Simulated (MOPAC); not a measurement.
**PM6-DH+ run of CH6O3Ti (SMILES [CH3][Ti]([OH])([OH])[OH])**

Aim: the adiabatic ionisation energy of CH6O3Ti at PM6-DH+, from 2 runs. 

The calculation is run with MOPAC 23.2.5.

**1. The structure to begin with**

CH6O3Ti: 11 atoms, total charge 0, spin state singlet. As SMILES, `[CH3][Ti]([OH])([OH])[OH]`. All atoms were displaced at random from a relaxed shape. The run starts from this shape.

Bond lengths: C1–Ti2 2.079 Å, Ti2–O3 1.798 Å, Ti2–O4 1.804 Å, Ti2–O5 1.779 Å, C1–H6 1.076 Å, C1–H7 1.080 Å, C1–H8 1.076 Å, O3–H9 0.963 Å, O4–H10 0.950 Å, O5–H11 0.963 Å. Some angles: C1–Ti2–O3 106.0°, C1–Ti2–O4 105.3°, C1–Ti2–O5 104.8°, O3–Ti2–O4 110.6°, O3–Ti2–O5 114.5°, O4–Ti2–O5 114.7°, Ti2–C1–H6 109.9°, Ti2–C1–H7 109.5°, Ti2–C1–H8 107.7°, Ti2–O3–H9 132.6°.

**2. A geometry optimisation at PM6-DH+**

mol.mop reads:

```
PM6-DH+ BONDS PRECISE EF CHARGE=0 DISP CYCLES=300 GNORM=0.01 AUX(PRECISION=9) THREADS=1
CH6O3Ti charge 0
[CH3][Ti]([OH])([OH])[OH]
C     -1.567395     0.019560     0.011356
Ti     0.508112     0.027982     0.129460
O      0.913713    -0.552884     1.782198
O      0.989036     1.754567    -0.071944
O      1.042095    -1.049407    -1.182127
H     -1.979980     0.653229     0.777564
H     -1.874076     0.376651    -0.960173
H     -1.897527    -0.996561     0.137184
H      1.208908    -1.404624     2.119888
H      1.164265     2.394909    -0.751641
H      1.494627    -1.304742    -1.992462
```

Run with:

```sh
mopac mol.mop
```

mol.out, shortened:

```text
MOPAC v23.2.5
PM6-DH+ CALCULATION RESULTS
[...]
 *  GNORM      - EXIT WHEN GRADIENT NORM DROPS BELOW 0.010
[...]
           Empirical Formula: C H6 O3 Ti  =    11 atoms
      MOLECULAR POINT GROUP   :   C1
[...]
          *                 WARNING                   *
          *                                           *
[...]
          *              END OF WARNING               *
          *                                           *
[...]
 CYCLE:     1 TIME:   0.016 TIME LEFT:  2.00D  GRAD.:    89.432 HEAT: -209.5748
[...]
 CYCLE:    61 TIME:   0.000 TIME LEFT:  2.00D  GRAD.:     0.009 HEAT: -232.4269
[...]
     SCF FIELD WAS ACHIEVED
[...]
                              SUM =       -232.42694 KCAL/MOL = FINAL HEAT OF FORMATION
          TOTAL ENERGY            =      -1151.15461 EV
          ELECTRONIC ENERGY       =      -3339.63908 EV
          CORE-CORE REPULSION     =       2188.48447 EV
          COSMO AREA              =        124.83 SQUARE ANGSTROMS
          COSMO VOLUME            =        113.86 CUBIC ANGSTROMS
          GRADIENT NORM           =          0.00860          =       0.00259 PER ATOM
          IONIZATION POTENTIAL    =          9.179366 EV
          HOMO LUMO ENERGIES (EV) =         -9.179 -0.981
          NO. OF FILLED LEVELS    =         16
          MOLECULAR WEIGHT        =        113.9566         POINT GROUP:  C3v
[...]
                             CARTESIAN COORDINATES
   1    C       -1.567976503    -0.000187393     0.010744357
   2   Ti        0.439920170     0.022084900     0.089756299
   3    O        0.960232799    -0.617961438     1.698968743
   4    O        1.005597981     1.726626223    -0.122743555
   5    O        1.080991911    -1.023329213    -1.239006222
   6    H       -1.951102175     0.640540493     0.822578531
   7    H       -1.886974468     0.393211692    -0.968468087
   8    H       -1.926614320    -1.033964501     0.140273013
   9    H        1.231909610    -0.944339055     2.519490767
  10    H        1.300792318     2.595328787    -0.230848214
  11    H        1.414009282    -1.556387090    -1.916225691
           Empirical Formula: C H6 O3 Ti  =    11 atoms
[...]
              NET ATOMIC CHARGES AND DIPOLE CONTRIBUTIONS
  ATOM NO.   TYPE          CHARGE      No. of ELECS.   s-Pop       p-Pop       d-Pop
    1          C          -0.872923        4.8729     1.10362     3.76930
    2         Ti           0.814822        3.1852     0.02649     0.79746     2.36122
    3          O          -0.509852        6.5099     1.63221     4.87764
    4          O          -0.510319        6.5103     1.63213     4.87819
    5          O          -0.509508        6.5095     1.63227     4.87724
    6          H           0.187779        0.8122     0.81222
    7          H           0.187729        0.8123     0.81227
    8          H           0.187666        0.8123     0.81233
    9          H           0.341535        0.6585     0.65847
   10          H           0.341541        0.6585     0.65846
   11          H           0.341530        0.6585     0.65847
 DIPOLE           X         Y         Z       TOTAL
 POINT-CHG.     2.111     0.028     0.085     2.112
 HYBRID        -0.712     0.000    -0.025     0.712
 SUM            1.399     0.028     0.059     1.401
[...]
 * JOB ENDED NORMALLY *
[...]
```

Run time: 0.32 s. Hardware: 1 thread of Arm Neoverse N1, shared host.

Step by step:

```
step  energy from the first frame kept (eV)  largest force (eV/Å)
   0                                 0.0000                1.9134
   3                                -0.7471                2.0834
   6                                -0.8929                0.5024
   9                                -0.9362                0.3457
  12                                -0.9753                0.2253
  15                                -0.9849                0.0759
  18                                -0.9868                0.0438
  21                                -0.9884                0.0564
  24                                -0.9906                0.0268
  27                                -0.9908                0.0106
  30                                -0.9909                0.0058
  33                                -0.9909                0.0033
  36                                -0.9909                0.0040
  39                                -0.9909                0.0027
  42                                -0.9909                0.0056
  45                                -0.9910                0.0024
  48                                -0.9910                0.0009
  51                                -0.9910                0.0040
  54                                -0.9910                0.0003
  57                                -0.9910                0.0003
  60                                -0.9910                0.0003
```

After the run. Bond lengths: C1–Ti2 2.010 Å, Ti2–O3 1.808 Å, Ti2–O4 1.808 Å, Ti2–O5 1.808 Å, C1–H6 1.103 Å, C1–H7 1.102 Å, C1–H8 1.102 Å, O3–H9 0.924 Å, O4–H10 0.924 Å, O5–H11 0.924 Å. Some angles: C1–Ti2–O3 108.6°, C1–Ti2–O4 108.6°, C1–Ti2–O5 108.6°, O3–Ti2–O4 110.4°, O3–Ti2–O5 110.3°, O4–Ti2–O5 110.3°, Ti2–C1–H6 108.2°, Ti2–C1–H7 108.7°, Ti2–C1–H8 109.3°, Ti2–O3–H9 179.6°.

**3. The doublet cation: a geometry optimisation at PM6-DH+**

input.mop reads:

```
PM6-DH+ CYCLES=300 DOUBLET CHARGE=1 GNORM=0.05 DISP AUX(PRECISION=6) T=10M THREADS=1
CH6O3Ti optimise

C     -1.567977 +1    -0.000187 +1     0.010744 +1
Ti     0.439920 +1     0.022085 +1     0.089756 +1
O      0.960233 +1    -0.617961 +1     1.698969 +1
O      1.005598 +1     1.726626 +1    -0.122744 +1
O      1.080992 +1    -1.023329 +1    -1.239006 +1
H     -1.951102 +1     0.640540 +1     0.822579 +1
H     -1.886974 +1     0.393212 +1    -0.968468 +1
H     -1.926614 +1    -1.033965 +1     0.140273 +1
H      1.231910 +1    -0.944339 +1     2.519491 +1
H      1.300792 +1     2.595329 +1    -0.230848 +1
H      1.414009 +1    -1.556387 +1    -1.916226 +1
```

Run with:

```sh
mopac input.mop
```

input.out:

```text
MOPAC v23.2.5
PM6-DH+ CALCULATION RESULTS

 *  PM6-DH+    - CORRECT DISPERSION AND HYDROGEN BOND TERMS USING PM6-DH+
 *  DOUBLET    - SPIN STATE DEFINED AS A DOUBLET
 *
 *
 *
 *                 CHARGE ON SYSTEM = +1
 *
 *
 *
 *  THREADS=1  - MULTI-THREADING NOT USED
 *  CYCLES=    - DO A MAXIMUM OF 300 STEPS
 *  GNORM      - EXIT WHEN GRADIENT NORM DROPS BELOW 0.050
 *  AUX        - OUTPUT AUXILIARY INFORMATION
 *  DISP       - PRINT DISPERSION AND HYDROGEN BOND ENERGIES
PM6-DH+ CYCLES=300 DOUBLET CHARGE=1 GNORM=0.05 DISP AUX(PRECISION=6) T=10M THREADS=1
 CH6O3Ti optimise

   ATOM   CHEMICAL          X               Y               Z
  NUMBER   SYMBOL      (ANGSTROMS)     (ANGSTROMS)     (ANGSTROMS)

     1       C         -1.56797700  *  -0.00018700  *   0.01074400  *
     2      Ti          0.43992000  *   0.02208500  *   0.08975600  *
     3       O          0.96023300  *  -0.61796100  *   1.69896900  *
     4       O          1.00559800  *   1.72662600  *  -0.12274400  *
     5       O          1.08099200  *  -1.02332900  *  -1.23900600  *
     6       H         -1.95110200  *   0.64054000  *   0.82257900  *
     7       H         -1.88697400  *   0.39321200  *  -0.96846800  *
     8       H         -1.92661400  *  -1.03396500  *   0.14027300  *
     9       H          1.23191000  *  -0.94433900  *   2.51949100  *
    10       H          1.30079200  *   2.59532900  *  -0.23084800  *
    11       H          1.41400900  *  -1.55638700  *  -1.91622600  *

          CARTESIAN COORDINATES

    NO.       ATOM           X           Y           Z

     1         C         -1.5680     -0.0002      0.0107
     2        Ti          0.4399      0.0221      0.0898
     3         O          0.9602     -0.6180      1.6990
     4         O          1.0056      1.7266     -0.1227
     5         O          1.0810     -1.0233     -1.2390
     6         H         -1.9511      0.6405      0.8226
     7         H         -1.8870      0.3932     -0.9685
     8         H         -1.9266     -1.0340      0.1403
     9         H          1.2319     -0.9443      2.5195
    10         H          1.3008      2.5953     -0.2308
    11         H          1.4140     -1.5564     -1.9162

 "Third-Generation Hydrogen-Bonding Corrections for Semiempirical QM Methods and Force Fields"

           Empirical Formula: C H6 O3 Ti  =    11 atoms

      MOLECULAR POINT GROUP   :   C3v

 DOUBLET STATE CALCULATION

          UHF CALCULATION, NO. OF ALPHA ELECTRONS =   16
                           NO. OF BETA  ELECTRONS =   15

          Geometry optimization using EF

          *********************************************
          *                                           *
          *                 WARNING                   *
          *                                           *
          *********************************************

          Dispersion parameters missing for Titanium

          *********************************************
          *                                           *
          *              END OF WARNING               *
          *                                           *
          *********************************************

          DIAGONAL MATRIX USED AS START HESSIAN

 CYCLE:     1 TIME:   0.016 TIME LEFT: 10.00M  GRAD.:   150.117 HEAT: -34.92295
 CYCLE:     2 TIME:   0.004 TIME LEFT: 10.00M  GRAD.:   132.758 HEAT: -43.44436
 CYCLE:     3 TIME:   0.008 TIME LEFT: 10.00M  GRAD.:   149.544 HEAT: -43.78960
 CYCLE:     4 TIME:   0.008 TIME LEFT: 10.00M  GRAD.:    56.121 HEAT: -51.93327
 CYCLE:     5 TIME:   0.008 TIME LEFT: 10.00M  GRAD.:    30.636 HEAT: -53.47801
 CYCLE:     6 TIME:   0.008 TIME LEFT: 10.00M  GRAD.:    20.020 HEAT: -53.72885
 CYCLE:     7 TIME:   0.008 TIME LEFT: 10.00M  GRAD.:    12.403 HEAT: -53.90367
 CYCLE:     8 TIME:   0.004 TIME LEFT: 10.00M  GRAD.:    14.689 HEAT: -53.98003
 CYCLE:     9 TIME:   0.004 TIME LEFT: 10.00M  GRAD.:    12.356 HEAT: -54.12989
 CYCLE:    10 TIME:   0.004 TIME LEFT: 10.00M  GRAD.:    13.605 HEAT: -54.33005
[... 96 lines of further cycles ...]
 CYCLE:   107 TIME:   0.012 TIME LEFT:  9.99M  GRAD.:     2.685 HEAT: -56.55156
 CYCLE:   108 TIME:   0.004 TIME LEFT:  9.99M  GRAD.:     0.161 HEAT: -56.55637
 CYCLE:   109 TIME:   0.004 TIME LEFT:  9.99M  GRAD.:     0.168 HEAT: -56.55637
 CYCLE:   110 TIME:   0.004 TIME LEFT:  9.99M  GRAD.:     0.134 HEAT: -56.55639
 CYCLE:   111 TIME:   0.004 TIME LEFT:  9.99M  GRAD.:     0.181 HEAT: -56.55637
 CYCLE:   112 TIME:   0.008 TIME LEFT:  9.99M  GRAD.:     0.067 HEAT: -56.55642
 CYCLE:   113 TIME:   0.004 TIME LEFT:  9.99M  GRAD.:     0.062 HEAT: -56.55643
 CYCLE:   114 TIME:   0.004 TIME LEFT:  9.99M  GRAD.:     0.096 HEAT: -56.55644
 CYCLE:   115 TIME:   0.004 TIME LEFT:  9.99M  GRAD.:     0.051 HEAT: -56.55646
 CYCLE:   116 TIME:   0.004 TIME LEFT:  9.99M  GRAD.:     0.045 HEAT: -56.55646

     GRADIENT =  0.04454 IS LESS THAN CUTOFF =  0.05000

 -------------------------------------------------------------------------------
 PM6-DH+ CYCLES=300 DOUBLET CHARGE=1 GNORM=0.05 DISP AUX(PRECISION=6) T=10M THREADS=1
 CH6O3Ti optimise

     GEOMETRY OPTIMISED USING EIGENVECTOR FOLLOWING (EF).
     SCF FIELD WAS ACHIEVED

                              PM6-DH+ CALCULATION

          FINAL HEAT OF FORMATION =        -56.55646 KCAL/MOL =    -236.63224 KJ/MOL

          TOTAL ENERGY            =     -26370.37791 KCAL/MOL = ELECTRONIC ENERGY + CORE-CORE REPULSION
          ENERGY OF ATOMS         =      26314.61900 KCAL/MOL
                              SUM =        -55.75892 KCAL/MOL
          DISPERSION ENERGY       =         -0.79754 KCAL/MOL
                              SUM =        -56.55646 KCAL/MOL = FINAL HEAT OF FORMATION

          TOTAL ENERGY            =      -1143.52782 EV
          ELECTRONIC ENERGY       =      -3306.78812 EV
          CORE-CORE REPULSION     =       2163.26031 EV
          COSMO AREA              =        130.44 SQUARE ANGSTROMS
          COSMO VOLUME            =        119.94 CUBIC ANGSTROMS

          GRADIENT NORM           =          0.04454          =       0.01343 PER ATOM
          IONIZATION POTENTIAL    =         15.583433 EV
          ALPHA SOMO LUMO (EV)    =        -15.583 -6.682
          BETA  SOMO LUMO (EV)    =        -17.241 -6.691
          NO. OF ALPHA ELECTRONS  =         16
          NO. OF BETA  ELECTRONS  =         15
          MOLECULAR WEIGHT        =        113.9566         POINT GROUP:  C1

          MOLECULAR DIMENSIONS (Angstroms)

            Atom       Atom       Distance
            H    10    H     8     4.98065
            H     9    H    11     4.66052
            H     8    H     9     3.09044

          SCF CALCULATIONS        =        131

          WALL-CLOCK TIME         =      0.637 SECONDS
          COMPUTATION TIME        =      0.634 SECONDS

   ATOM   CHEMICAL          X               Y               Z
  NUMBER   SYMBOL      (ANGSTROMS)     (ANGSTROMS)     (ANGSTROMS)

     1       C         -1.73814138  *  -0.06483082  *  -0.00229558  *
     2      Ti          0.70864833  *   0.03659290  *   0.10318606  *
     3       O          0.92262336  *  -0.61967333  *   1.74050483  *
     4       O          0.87488703  *   1.79103100  *  -0.13411166  *
     5       O          1.02210816  *  -1.04525963  *  -1.27109665  *
     6       H         -1.45021912  *   0.36250235  *   0.97084688  *
     7       H         -1.36545710  *   0.21460772  *  -1.00001542  *
     8       H         -2.65444932  *  -0.64877225  *   0.00195676  *
     9       H          1.07233714  *  -0.97499416  *   2.61320411  *
    10       H          0.99649191  *   2.72898389  *  -0.25924781  *
    11       H          1.22340985  *  -1.62720143  *  -1.99985448  *

                             CARTESIAN COORDINATES

   1    C       -1.738141383    -0.064830821    -0.002295582
   2   Ti        0.708648333     0.036592904     0.103186056
   3    O        0.922623355    -0.619673327     1.740504828
   4    O        0.874887030     1.791031000    -0.134111656
   5    O        1.022108157    -1.045259634    -1.271096647
   6    H       -1.450219123     0.362502350     0.970846880
   7    H       -1.365457104     0.214607721    -1.000015419
   8    H       -2.654449323    -0.648772249     0.001956763
   9    H        1.072337137    -0.974994164     2.613204107
  10    H        0.996491905     2.728983895    -0.259247810
  11    H        1.223409849    -1.627201433    -1.999854477

           Empirical Formula: C H6 O3 Ti  =    11 atoms

      MOLECULAR POINT GROUP   :   C1

          ALPHA EIGENVALUES
 -35.31401 -35.30384 -33.22895 -29.65118 -23.47561 -23.44857 -22.83503 -20.63046
 -19.70601 -19.61750 -19.61093 -18.91117 -18.41848 -18.31577 -17.25747 -15.58343
  -6.68223  -5.60460  -5.58546  -5.12932  -3.72172  -3.69343  -0.17252  -0.10812
   0.03948   0.35813   0.64690   0.77584   1.30977   1.77687   1.88307

           BETA EIGENVALUES
 -35.29453 -35.28757 -33.19541 -29.24421 -23.45767 -23.43857 -22.81254 -20.39388
 -19.62185 -19.59424 -19.41441 -18.80447 -18.29954 -18.19894 -17.24090  -6.69097
  -6.03355  -5.55689  -5.34028  -4.37054  -3.71014  -3.65622  -0.12253  -0.06749
   0.25801   0.36828   0.80911   0.84431   1.50674   1.79974   1.89248

              NET ATOMIC CHARGES AND DIPOLE CONTRIBUTIONS

  ATOM NO.   TYPE          CHARGE      No. of ELECS.   s-Pop       p-Pop       d-Pop
    1          C          -0.393112        4.3931     1.14794     3.24517
    2         Ti           1.102313        2.8977     0.01030     0.73568     2.15171
    3          O          -0.491571        6.4916     1.62921     4.86236
    4          O          -0.493927        6.4939     1.62876     4.86517
    5          O          -0.491068        6.4911     1.62935     4.86172
    6          H           0.198430        0.8016     0.80157
    7          H           0.199090        0.8009     0.80091
    8          H           0.209986        0.7900     0.79001
    9          H           0.386605        0.6134     0.61340
   10          H           0.386737        0.6133     0.61326
   11          H           0.386517        0.6135     0.61348
 DIPOLE           X         Y         Z       TOTAL
 POINT-CHG.    -1.242     0.001    -0.060     1.244
 HYBRID         0.052     0.136    -0.004     0.145
 SUM           -1.191     0.137    -0.064     1.200

          ATOMIC ORBITAL ELECTRON POPULATIONS

     Atom    s        px        py        pz      x^2-y^2     xz        z^2       yz        xy
    1  C   1.14794   1.13142   1.02201   1.09174
    2 Ti   0.01030   0.22793   0.25037   0.25738   0.36774   0.42997   0.44321   0.48218   0.42860
    3  O   1.62921   1.66682   1.71334   1.48220
    4  O   1.62876   1.66780   1.43926   1.75810
    5  O   1.62935   1.66061   1.63416   1.56696
    6  H   0.80157
    7  H   0.80091
    8  H   0.79001
    9  H   0.61340
   10  H   0.61326
   11  H   0.61348

                    (SZ)    =    0.500000
                    (S**2)  =    0.753581

          ATOMIC ORBITAL SPIN POPULATIONS

    Atom   Total    s     px     py     pz   x^2-y^2  xz     z^2    yz     xy
         Atomic
    1  C  1.0577  0.025  0.341  0.648  0.044
    2 Ti  0.0118  0.000  0.002  0.002 -0.001  0.005 -0.002  0.003 -0.000  0.003
    3  O  0.0029  0.001  0.001  0.001  0.000
    4  O  0.0091  0.002  0.006  0.001  0.000
    5  O  0.0050  0.001  0.003  0.002  0.000
    6  H -0.0261 -0.026
    7  H -0.0262 -0.026
    8  H -0.0335 -0.033
    9  H -0.0001 -0.000
   10  H -0.0004 -0.000
   11  H -0.0003 -0.000

 *                    *
 * JOB ENDED NORMALLY *
 *                    *

 TOTAL JOB TIME:             0.64 SECONDS

 == MOPAC DONE ==
```

Run time: 0.67 s. Hardware: 1 thread of Arm Neoverse N1, shared host.

Steps, from the record of the run:

```csv
step,energy from the first frame kept (eV),largest force (eV/Å)
0,0.0000,4.2462
5,-0.8155,0.5167
10,-0.8545,0.2305
15,-0.8871,0.0618
20,-0.8946,0.1120
25,-0.8972,0.0123
30,-0.8973,0.0071
35,-0.8973,0.0033
40,-0.8977,0.0445
45,-0.9052,0.0477
50,-0.9127,0.0582
55,-0.9180,0.1513
60,-0.9266,0.0795
65,-0.9323,0.0489
70,-0.9345,0.0872
75,-0.9371,0.0355
80,-0.9377,0.0084
85,-0.9380,0.0273
90,-0.9381,0.0015
95,-0.9381,0.0015
100,-0.9381,0.0015
105,-0.9381,0.0067
110,-0.9381,0.0055
115,-0.9381,0.0009
```

After the run. Bond lengths: C1–Ti2 2.451 Å, Ti2–O3 1.777 Å, Ti2–O4 1.778 Å, Ti2–O5 1.777 Å, C1–H6 1.101 Å, C1–H7 1.101 Å, C1–H8 1.087 Å, O3–H9 0.954 Å, O4–H10 0.954 Å, O5–H11 0.954 Å. Some angles: C1–Ti2–O3 98.3°, C1–Ti2–O4 97.4°, C1–Ti2–O5 96.8°, O3–Ti2–O4 118.4°, O3–Ti2–O5 117.8°, O4–Ti2–O5 118.8°, Ti2–C1–H6 71.6°, Ti2–C1–H7 72.0°, Ti2–C1–H8 149.8°, Ti2–O3–H9 177.9°.

**4. What came out**

Level: PM6-DH+.

```
                                                               quantity            value
                                run 1, PM6-DH+: total energy at the end     -42.30415 Eh
                                          run 1, PM6-DH+: dipole moment           1.40 D
                                            run 1, PM6-DH+: HOMO energy         -9.18 eV
                                            run 1, PM6-DH+: LUMO energy         -0.98 eV
                                          run 1, PM6-DH+: HOMO–LUMO gap          8.20 eV
                                      run 1, PM6-DH+: dispersion energy     -3.31 kJ/mol
                                      run 1, PM6-DH+: heat of formation  -232.4 kcal/mol
                                doublet cation: total energy at the end     -42.02387 Eh
                             doublet cation: HOMO energy (over α and β)        -15.58 eV
                             doublet cation: LUMO energy (over α and β)         -6.69 eV
                                      doublet cation: dispersion energy     -3.34 kJ/mol
                                      doublet cation: heat of formation   -56.6 kcal/mol
                                                   doublet cation: ⟨S²⟩            0.754
adiabatic ionisation energy (to the doublet cation, no zero-point term)         7.626 eV
```

What this shows: The adiabatic ionisation energy (to the doublet cation, no zero-point term) is 7.63 eV (736 kJ/mol). The optimisation (run 1, PM6-DH+) took 60 steps and changed the energy by -0.991 eV. The optimisation (doublet cation) took 115 steps and changed the energy by -0.938 eV.
